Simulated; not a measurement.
# C7H16 (3-methylhexane): a chain of runs

We compute a single-point energy (singlet C7H16, r2SCANh/6-31G), then a single-point energy (doublet H, U-r2SCANh/6-31G), then a single-point energy (doublet H, U-r2SCANh/6-31G), then a single-point energy (doublet C7H15, U-r2SCANh/6-31G), then a single-point energy (doublet C7H15, U-r2SCANh/6-31G) of C7H16 and its partners. 

The results are computed with an electronic-structure code.

## Step 1: The molecule

C7H16 has 23 atoms, charge 0, and is taken as a singlet. SMILES: `CCCC(C)CC`. The coordinates come from a PBE0-D4/def2-TZVP relaxation.

Some bond lengths: C1–C2 1.519 Å, C2–C3 1.520 Å, C3–C4 1.527 Å, C4–C5 1.523 Å, C4–C6 1.528 Å, C6–C7 1.519 Å, C1–H8 1.094 Å, C1–H9 1.094 Å, C1–H10 1.093 Å, C2–H11 1.097 Å, C2–H12 1.094 Å, C3–H13 1.097 Å, C3–H14 1.099 Å, C4–H15 1.100 Å, C5–H16 1.091 Å, C5–H17 1.095 Å. Some angles: C1–C2–C3 112.5°, C2–C3–C4 115.4°, C3–C4–C5 111.8°, C3–C4–C6 109.9°, C5–C4–C6 111.7°, C4–C6–C7 114.9°, C1–C2–H11 109.6°, C1–C2–H12 109.2°, C3–C2–H11 109.1°, C3–C2–H12 110.1°.

## Step 2: The energy at r2SCANh/6-31G (run 1)

in.yaml

```yaml
crystal:
  periodic: [false, false, false]
  atoms:
    - {symbol: C, position_ang: [-3.173500, 0.958000, -0.294700]}
    - {symbol: C, position_ang: [-2.045200, -0.042100, -0.109400]}
    - {symbol: C, position_ang: [-0.678100, 0.622200, -0.074600]}
    - {symbol: C, position_ang: [0.496000, -0.310200, 0.212400]}
    - {symbol: C, position_ang: [0.664200, -1.360400, -0.877100]}
    - {symbol: C, position_ang: [1.771600, 0.506000, 0.413500]}
    - {symbol: C, position_ang: [2.974800, -0.293900, 0.883200]}
    - {symbol: H, position_ang: [-3.188900, 1.690100, 0.517700]}
    - {symbol: H, position_ang: [-3.058500, 1.510800, -1.231500]}
    - {symbol: H, position_ang: [-4.148700, 0.466000, -0.317600]}
    - {symbol: H, position_ang: [-2.197200, -0.600000, 0.822300]}
    - {symbol: H, position_ang: [-2.084000, -0.780800, -0.915900]}
    - {symbol: H, position_ang: [-0.693000, 1.409000, 0.690100]}
    - {symbol: H, position_ang: [-0.499700, 1.135500, -1.029400]}
    - {symbol: H, position_ang: [0.283900, -0.830800, 1.157900]}
    - {symbol: H, position_ang: [-0.234300, -1.968600, -0.995500]}
    - {symbol: H, position_ang: [0.873200, -0.882300, -1.840200]}
    - {symbol: H, position_ang: [1.488000, -2.042200, -0.658000]}
    - {symbol: H, position_ang: [2.013300, 1.018600, -0.526300]}
    - {symbol: H, position_ang: [1.563200, 1.297000, 1.142700]}
    - {symbol: H, position_ang: [3.296200, -1.027100, 0.140500]}
    - {symbol: H, position_ang: [3.826700, 0.360300, 1.082800]}
    - {symbol: H, position_ang: [2.750000, -0.835000, 1.807200]}
basis:
  gaussian:
    orbitals: 6-31G
hamiltonian:
  xc: {name: r2SCANh}
```

Started as:

```bash
$ dft run in.yaml --threads 1 --pin off --max-ram 2610MiB --events-out events.jsonl --progress --plain --runs-dir runs
```

What it wrote:

```text
Warning: RAYON_NUM_THREADS=1 ignored (pool sized by the plan → 1); use --threads N
Functional definition: r2SCANh
  name "r2SCANh"
  parameter a = 0.1
  parameter k0 = 0.174
  parameter k1 = 0.065
  parameter a1 = 4.9479
  exchange = (1 - a)*r2scan_x(k0 = k0, k1 = k1, a1 = a1) + a*exact_x
  correlation = r2scan_c
1401 factors; integrals over basis functions are off by at most 1.8e-4 eV
mean field evaluation 1: about -7502.2092 eV, gradient 6.7e1 eV
mean field evaluation 2: about -7498.3808 eV, gradient 7.6e1 eV
mean field evaluation 4: about -7513.6466 eV, gradient 2.2e0 eV
mean field evaluation 8: about -7513.8423 eV, gradient 4.8e-2 eV
mean field evaluation 16: about -7513.8423 eV, gradient 7.7e-5 eV
mean field -7513.84226179 eV, -276.1286100557 hartree, gradient 7.7e-5 eV, S^2 0.000000; 0 other end points of the search recorded, 0 dependent functions left out
reference -7513.84227041 eV, -276.1286103723 hartree; 29, 29 occupied and 66, 66 virtual orbitals, 1401 factors
Total energy: -7513.84227041 eV, -276.1286103723 hartree
```

Wall time 6.9 s (1 thread of Intel Xeon Platinum 8488C (Sapphire Rapids), shared host); peak memory 0.28 GiB.

## Step 3: The H atom: the energy at U-r2SCANh/6-31G (run 2)

job.yaml

```yaml
crystal:
  periodic: [false, false, false]
  atoms:
    - symbol: H
      position_ang: [1.488000, -2.042200, -0.658000]
basis:
  gaussian:
    orbitals: 6-31G
magnetization:
  spin_polarized: true
  initial_magnetization: 1
hamiltonian:
  xc: {name: r2SCANh}
```

Run the same way, it converges to -0.49823 Eh (log not shown).

## Step 4: H among ghost functions: the energy at U-r2SCANh/6-31G (with ghost functions) (run 3)

input.yaml

```yaml
crystal:
  periodic: [false, false, false]
  atoms:
    - {symbol: H, position_ang: [1.488000, -2.042200, -0.658000]}
basis:
  gaussian:
    orbitals: 6-31G
    ghost_atoms: [{symbol: C, position_ang: [-3.173500, 0.958000, -0.294700]}, {symbol: C, position_ang: [-2.045200, -0.042100, -0.109400]}, {symbol: C, position_ang: [-0.678100, 0.622200, -0.074600]}, {symbol: C, position_ang: [0.496000, -0.310200, 0.212400]}, {symbol: C, position_ang: [0.664200, -1.360400, -0.877100]}, {symbol: C, position_ang: [1.771600, 0.506000, 0.413500]}, {symbol: C, position_ang: [2.974800, -0.293900, 0.883200]}, {symbol: H, position_ang: [-3.188900, 1.690100, 0.517700]}, {symbol: H, position_ang: [-3.058500, 1.510800, -1.231500]}, {symbol: H, position_ang: [-4.148700, 0.466000, -0.317600]}, {symbol: H, position_ang: [-2.197200, -0.600000, 0.822300]}, {symbol: H, position_ang: [-2.084000, -0.780800, -0.915900]}, {symbol: H, position_ang: [-0.693000, 1.409000, 0.690100]}, {symbol: H, position_ang: [-0.499700, 1.135500, -1.029400]}, {symbol: H, position_ang: [0.283900, -0.830800, 1.157900]}, {symbol: H, position_ang: [-0.234300, -1.968600, -0.995500]}, {symbol: H, position_ang: [0.873200, -0.882300, -1.840200]}, {symbol: H, position_ang: [2.013300, 1.018600, -0.526300]}, {symbol: H, position_ang: [1.563200, 1.297000, 1.142700]}, {symbol: H, position_ang: [3.296200, -1.027100, 0.140500]}, {symbol: H, position_ang: [3.826700, 0.360300, 1.082800]}, {symbol: H, position_ang: [2.750000, -0.835000, 1.807200]}]
hamiltonian:
  xc: {name: r2SCANh}
magnetization:
  spin_polarized: true
  initial_magnetization: 1
```

Started as:

```bash
$ dft run input.yaml --threads 1 --pin off --max-ram 2610MiB --events-out events.jsonl --progress --plain --runs-dir runs
```

What it wrote, shortened:

```text
Warning: RAYON_NUM_THREADS=1 ignored (pool sized by the plan → 1); use --threads N
[... 8 set-up lines as earlier in the session ...]
1377 factors; their error is unknown
mean field evaluation 1: about -13.5733 eV, gradient 4.2e-1 eV
mean field evaluation 2: about -13.5720 eV, gradient 4.2e-1 eV
mean field evaluation 4: about -13.5736 eV, gradient 4.9e-2 eV
mean field evaluation 8: about -13.5737 eV, gradient 8.2e-5 eV
mean field -13.57368432 eV, -0.4988236982 hartree, gradient 8.2e-5 eV, S^2 0.750000; 0 other end points of the search recorded, 0 dependent functions left out
reference -13.57369296 eV, -0.4988240159 hartree; 1, 0 occupied and 94, 95 virtual orbitals, 1377 factors
Total energy: -13.57369296 eV, -0.4988240159 hartree
```

Wall time 4.2 s (1 thread of Intel Xeon Platinum 8488C (Sapphire Rapids), shared host); peak memory 0.34 GiB.

## Step 5: C7H15: the energy at U-r2SCANh/6-31G (run 4)

input.yaml

```yaml
crystal:
  periodic: [false, false, false]
  atoms:
    - {symbol: C, position_ang: [-3.173500, 0.958000, -0.294700]}
    - {symbol: C, position_ang: [-2.045200, -0.042100, -0.109400]}
    - {symbol: C, position_ang: [-0.678100, 0.622200, -0.074600]}
    - {symbol: C, position_ang: [0.496000, -0.310200, 0.212400]}
    - {symbol: C, position_ang: [0.664200, -1.360400, -0.877100]}
    - {symbol: C, position_ang: [1.771600, 0.506000, 0.413500]}
    - {symbol: C, position_ang: [2.974800, -0.293900, 0.883200]}
    - {symbol: H, position_ang: [-3.188900, 1.690100, 0.517700]}
    - {symbol: H, position_ang: [-3.058500, 1.510800, -1.231500]}
    - {symbol: H, position_ang: [-4.148700, 0.466000, -0.317600]}
    - {symbol: H, position_ang: [-2.197200, -0.600000, 0.822300]}
    - {symbol: H, position_ang: [-2.084000, -0.780800, -0.915900]}
    - {symbol: H, position_ang: [-0.693000, 1.409000, 0.690100]}
    - {symbol: H, position_ang: [-0.499700, 1.135500, -1.029400]}
    - {symbol: H, position_ang: [0.283900, -0.830800, 1.157900]}
    - {symbol: H, position_ang: [-0.234300, -1.968600, -0.995500]}
    - {symbol: H, position_ang: [0.873200, -0.882300, -1.840200]}
    - {symbol: H, position_ang: [2.013300, 1.018600, -0.526300]}
    - {symbol: H, position_ang: [1.563200, 1.297000, 1.142700]}
    - {symbol: H, position_ang: [3.296200, -1.027100, 0.140500]}
    - {symbol: H, position_ang: [3.826700, 0.360300, 1.082800]}
    - {symbol: H, position_ang: [2.750000, -0.835000, 1.807200]}
basis:
  gaussian:
    orbitals: 6-31G
magnetization:
  spin_polarized: true
  initial_magnetization: 1
hamiltonian:
  xc: {name: r2SCANh}
```

Started as:

```bash
$ dft run input.yaml --threads 1 --pin off --max-ram 2610MiB --events-out events.jsonl --progress --plain --runs-dir runs
```

What it wrote, shortened:

```text
Warning: RAYON_NUM_THREADS=1 ignored (pool sized by the plan → 1); use --threads N
[... 8 set-up lines as earlier in the session ...]
1369 factors; integrals over basis functions are off by at most 1.9e-4 eV
mean field evaluation 1: about -7485.1064 eV, gradient 4.4e1 eV
mean field evaluation 2: about -7482.4021 eV, gradient 4.9e1 eV
mean field evaluation 4: about -7495.2463 eV, gradient 1.5e0 eV
mean field evaluation 8: about -7495.4383 eV, gradient 5.4e-2 eV
mean field evaluation 16: about -7495.4383 eV, gradient 9.4e-5 eV
mean field -7495.43832202 eV, -275.4522777438 hartree, gradient 3.9e-5 eV, S^2 0.754157; 0 other end points of the search recorded, 0 dependent functions left out
reference -7495.43833129 eV, -275.4522780843 hartree; 29, 28 occupied and 64, 65 virtual orbitals, 1369 factors
Total energy: -7495.43833129 eV, -275.4522780843 hartree
```

It took 9.9 s on 1 thread of Intel Xeon Platinum 8488C (Sapphire Rapids), shared host; peak memory 0.43 GiB.

## Step 6: C7H15 among ghost functions: the energy at U-r2SCANh/6-31G (with ghost functions) (run 5)

input.yaml

```yaml
basis:
  gaussian:
    orbitals: 6-31G
    ghost_atoms: [{symbol: H, position_ang: [1.488000, -2.042200, -0.658000]}]
crystal:
  periodic: [false, false, false]
  atoms:
    - symbol: C
      position_ang: [-3.173500, 0.958000, -0.294700]
    - symbol: C
      position_ang: [-2.045200, -0.042100, -0.109400]
    - symbol: C
      position_ang: [-0.678100, 0.622200, -0.074600]
    - symbol: C
      position_ang: [0.496000, -0.310200, 0.212400]
    - symbol: C
      position_ang: [0.664200, -1.360400, -0.877100]
    - symbol: C
      position_ang: [1.771600, 0.506000, 0.413500]
    - symbol: C
      position_ang: [2.974800, -0.293900, 0.883200]
    - symbol: H
      position_ang: [-3.188900, 1.690100, 0.517700]
    - symbol: H
      position_ang: [-3.058500, 1.510800, -1.231500]
    - symbol: H
      position_ang: [-4.148700, 0.466000, -0.317600]
    - symbol: H
      position_ang: [-2.197200, -0.600000, 0.822300]
    - symbol: H
      position_ang: [-2.084000, -0.780800, -0.915900]
    - symbol: H
      position_ang: [-0.693000, 1.409000, 0.690100]
    - symbol: H
      position_ang: [-0.499700, 1.135500, -1.029400]
    - symbol: H
      position_ang: [0.283900, -0.830800, 1.157900]
    - symbol: H
      position_ang: [-0.234300, -1.968600, -0.995500]
    - symbol: H
      position_ang: [0.873200, -0.882300, -1.840200]
    - symbol: H
      position_ang: [2.013300, 1.018600, -0.526300]
    - symbol: H
      position_ang: [1.563200, 1.297000, 1.142700]
    - symbol: H
      position_ang: [3.296200, -1.027100, 0.140500]
    - symbol: H
      position_ang: [3.826700, 0.360300, 1.082800]
    - symbol: H
      position_ang: [2.750000, -0.835000, 1.807200]
magnetization: {spin_polarized: true, initial_magnetization: 1}
hamiltonian: {xc: {name: r2SCANh}}
```

Started as:

```bash
$ dft run input.yaml --threads 1 --pin off --max-ram 2610MiB --events-out events.jsonl --progress --plain --runs-dir runs
```

What it wrote, shortened:

```text
Warning: RAYON_NUM_THREADS=1 ignored (pool sized by the plan → 1); use --threads N
[... 8 set-up lines as earlier in the session ...]
1401 factors; integrals over basis functions are off by at most 1.8e-4 eV
mean field evaluation 1: about -7485.1075 eV, gradient 4.4e1 eV
mean field evaluation 2: about -7482.3826 eV, gradient 4.9e1 eV
mean field evaluation 4: about -7495.2632 eV, gradient 1.5e0 eV
mean field evaluation 8: about -7495.4530 eV, gradient 9.7e-2 eV
mean field evaluation 16: about -7495.4531 eV, gradient 2.1e-4 eV
mean field -7495.45306182 eV, -275.4528194214 hartree, gradient 9.7e-6 eV, S^2 0.754257; 0 other end points of the search recorded, 0 dependent functions left out
reference -7495.45307115 eV, -275.4528197642 hartree; 29, 28 occupied and 66, 67 virtual orbitals, 1401 factors
Total energy: -7495.45307115 eV, -275.4528197642 hartree
```

Wall time 11 s (1 thread of Intel Xeon Platinum 8488C (Sapphire Rapids), shared host); peak memory 0.45 GiB.

## Step 7: Results

| quantity | value |
| --- | --- |
| run 1, r2SCANh/6-31G: total energy | -276.12861 Eh |
| H atom: total energy | -0.49823 Eh |
| H atom: ⟨S²⟩ | 0.750 |
| H among ghost functions: total energy | -0.49882 Eh |
| H among ghost functions: ⟨S²⟩ | 0.750 |
| C7H15: total energy | -275.45228 Eh |
| C7H15: ⟨S²⟩ | 0.754 |
| C7H15 among ghost functions: total energy | -275.45282 Eh |
| C7H15 among ghost functions: ⟨S²⟩ | 0.754 |
| interaction energy of the rigid parts H and C7H15 (parts in their own basis) | -4.847 eV |
| interaction energy of the rigid parts H and C7H15 (parts in the whole basis, counterpoise) | -4.816 eV |

**Reading.** The interaction energy of the rigid parts H and C7H15 (parts in their own basis) is −4.85 eV (−112 kcal/mol): the parts attract. The interaction energy of the rigid parts H and C7H15 (parts in the whole basis, counterpoise) is −4.82 eV (−465 kJ/mol): the parts attract. The basis-set superposition error is 3.0 kJ/mol.
